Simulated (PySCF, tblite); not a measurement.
**C₅H₁₄AsGa: geometry, infrared bands and NMR shifts**

Aim: predict the infrared bands and NMR shifts of C₅H₁₄AsGa (`CC/C=C/C[AsH2+][GaH3-]`).

Computed with tblite 0.8.0 and PySCF 2.14.0, with density-fitted response routines of our own, on a single molecule in the gas phase. Atoms count from 0, in the outputs and in this text.

### Step 1. The molecule as given

21 atoms, charge 0, multiplicity 1; geometry from: force field or distance geometry start.

Bonds of the start (Å): C0–C1 1.52, C1–C2 1.51, C2–C3 1.33, C3–C4 1.50, C4–As5 1.97, As5–Ga6 2.46, C0–H7 1.11, C0–H8 1.11, C0–H9 1.11, C1–H10 1.12, C1–H11 1.11, C2–H12 1.08, C3–H13 1.09, C4–H14 1.10, C4–H15 1.11, As5–H16 1.56, As5–H17 1.57, Ga6–H18 1.61, Ga6–H19 1.61, Ga6–H20 1.60.

### Step 2. Geometry optimisation with GFN2-xTB

Job settings and geometry (Å):

```
{"job": {"kind": "relax", "xc": "GFN2-xTB", "basis": "xTB"}, "charge": 0, "multiplicity": 1}
C     -2.649300     1.070100     0.399100
C     -2.555600    -0.432000     0.589900
C     -1.350900    -1.004400    -0.121600
C     -0.109100    -0.747300     0.276900
C      1.066300    -1.325800    -0.444800
As     2.758600    -0.699800     0.339400
Ga     2.542100     1.683000    -0.228500
H     -1.766700     1.592500     0.835200
H     -3.563600     1.447600     0.911600
H     -2.735000     1.312500    -0.677800
H     -2.482000    -0.671700     1.682500
H     -3.476400    -0.918200     0.206900
H     -1.535500    -1.638500    -0.977400
H      0.062300    -0.130700     1.156100
H      1.033400    -2.424100    -0.399100
H      1.032400    -1.007600    -1.504400
H      3.741800    -1.540900    -0.535600
H      2.506800    -1.149200     1.819500
H      3.778800     2.502600     0.404700
H      1.163700     2.247800     0.382500
H      2.529100     1.851400    -1.822100
```

Command:

```
$ OMP_NUM_THREADS=1 python probes_run.py task.json out
```

The driver reads the jobs from task.json and runs them one after another.

**Question.** This job is followed by: GFN2-xTB harmonic vibrations, gas phase; GIAO PBE0/pcSseg-1 NMR shielding, non-relativistic, gas phase. Predict these results of the whole session: strongest single infrared mode (GFN2-xTB); zero-point energy (GFN2-xTB); 13C shifts against TMS (PBE0/pcSseg-1); 1H shifts against TMS (PBE0/pcSseg-1, means over atoms taken as alike); 75As shifts against AsH3 (PBE0/pcSseg-1); shieldings of Ga (PBE0/pcSseg-1).

As calculated:

```
                                                              quantity                                         value
                             strongest single infrared mode (GFN2-xTB)                         1881 cm⁻¹, 788 km/mol
                                          zero-point energy (GFN2-xTB)                                 98.5 kcal/mol
                                13C shifts against TMS (PBE0/pcSseg-1)            148.2, 130.5, 33.3, 27.0, 15.2 ppm
1H shifts against TMS (PBE0/pcSseg-1, means over atoms taken as alike)  6.08, 5.43, 4.68, 3.80, 2.77, 2.30, 1.32 ppm
                              75As shifts against AsH3 (PBE0/pcSseg-1)                                       308 ppm
                                      shieldings of Ga (PBE0/pcSseg-1)                                Ga6 1488.8 ppm
```

Over 225 steps the energy fell by 0.983 eV; of the close pairs, As5–Ga6 changed most, 2.459 to 2.686 Å. All 57 modes are real, so the xTB geometry is a minimum. The strongest single mode, at 1881 cm⁻¹, moves mainly H16. GFN2-xTB is a fitted tight-binding method: band positions and strengths are rough. Its intensities can rank the bands wrongly. At PBE0/pcSseg-1: Shielding is most anisotropic at As5 (span 306 ppm, paramagnetic term -1197 ppm). Spin-orbit coupling is left out, which matters for shieldings and couplings at and beside the heavy atoms.

Wall-clock with 21 atoms in the input: PBE0/pcSseg-1 NMR shielding in PySCF, 1.9 min, on one thread of Arm Neoverse N1. Time covers all that its run computed. The hosts were shared with other jobs.
